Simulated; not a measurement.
# Al2SO2: the cost of one run

Method: DFT PBE+D3(BJ), scalar-relativistic, plane waves, PAW.

6 further runs of the same task are left out: 2 that didn't finish, 4 set aside as unsound or not needed.

## 1. The structure to begin with

Symmetry: P-6m2, No. 187, hexagonal system. The conventional cell has a = 2.951 Å, b = 2.951 Å, c = 34.000 Å, α = 90.00°, β = 90.00°, γ = 120.00°. Al (site symmetry 3m) is surrounded by 3 O at 1.83 Å. O (site symmetry 3m) has 3 Al at 1.83 Å as nearest neighbours.

Structure file:

```cif
data_structure
_symmetry_space_group_name_H-M 'P-6m2'
_symmetry_Int_Tables_number 187
_cell_length_a 2.9513
_cell_length_b 2.9513
_cell_length_c 34.0000
_cell_angle_alpha 90.000
_cell_angle_beta 90.000
_cell_angle_gamma 120.000
_cell_volume 256.47
loop_
_atom_site_label
_atom_site_type_symbol
_atom_site_symmetry_multiplicity
_atom_site_Wyckoff_symbol
_atom_site_fract_x
_atom_site_fract_y
_atom_site_fract_z
_atom_site_occupancy
Al1 Al 2 g 0.00000 0.00000 0.53834 1
O1 O 2 h 0.33333 0.66667 0.55795 1
```

This sheet was relaxed beforehand with the same method; its gap on the mesh is 1.27 eV.

## 3. Setting up the map

Atoms count from 1 in the order of the input.

S is moved over the surface cell; relaxed at each place: the height of the adsorbate's atoms; substrate rigid; the origin of the map has the adsorbate above O3.

- position of S5 along the first surface vector, from above O3: 6 values from 0.000 to 0.833, periodic
- position of S5 along the second surface vector, from above O3: 6 values from 0.000 to 0.833, periodic

Relaxed at each point: the height of the adsorbate's atoms; substrate rigid. Points are written as (first, second).

The two vectors of the plane (Å): (2.951, 0.000, 0.000); (-1.476, 2.556, 0.000).

(The set-up runs are not shown.)

## 4. The run at (0/6, 0/6) of the map's two axes

input.yaml reads:

```yaml
crystal:
  lattice:
    - [2.9513112074, 0.0, 0.0]
    - [-1.4756556037, 2.5559104801, 0.0]
    - [0.0, 0.0, 19.4406266288]
  atoms:
    - { symbol: Al, position: [0.0, 0.0, 0.3741652443] }
    - { symbol: Al, position: [0.0, 0.0, 0.2400447221] }
    - { symbol: O, position: [0.3333333333, 0.6666666667, 0.4084552818] }
    - { symbol: O, position: [0.3333333333, 0.6666666667, 0.2057546846] }
    - { symbol: S, position: [0.3333333333, 0.6666666667, 0.4969297962], spin: 2.0 }
basis:
  ecutwfc: 420
kpoints:
  mp_grid: { grid: [9, 9, 1] }
hamiltonian:
  xc: pbe
  pseudopotentials: { kind: paw, paw: { folder: soft_1 } }
  dispersion: d3bj
scf:
  occupations: { method: gaussian, width: 0.05 }
output:
  forces: true
  eigenvalues: true
  populations: true
magnetization:
  spin_polarized: true
relax:
  adjacent_minimum: "off"
  f_tol: 0.025
  max_steps: 16
  constraints: [{ sites: [0, 1, 2, 3] }, { sites: [4], fix: xy }]
efield:
  axis: 3
  dipole_correction: true
  ramp_width: 0.04
```

Command:

```sh
> dft run input.yaml --threads 1 --pin off --max-ram 3072MiB --backend cpu --events-out ev --progress --plain --runs-dir out
```

Q: Estimate wall time and peak memory on 1 thread of Intel Xeon Platinum 8488C (Sapphire Rapids), shared host.

About 99 s, with a peak of 0.41 GiB.
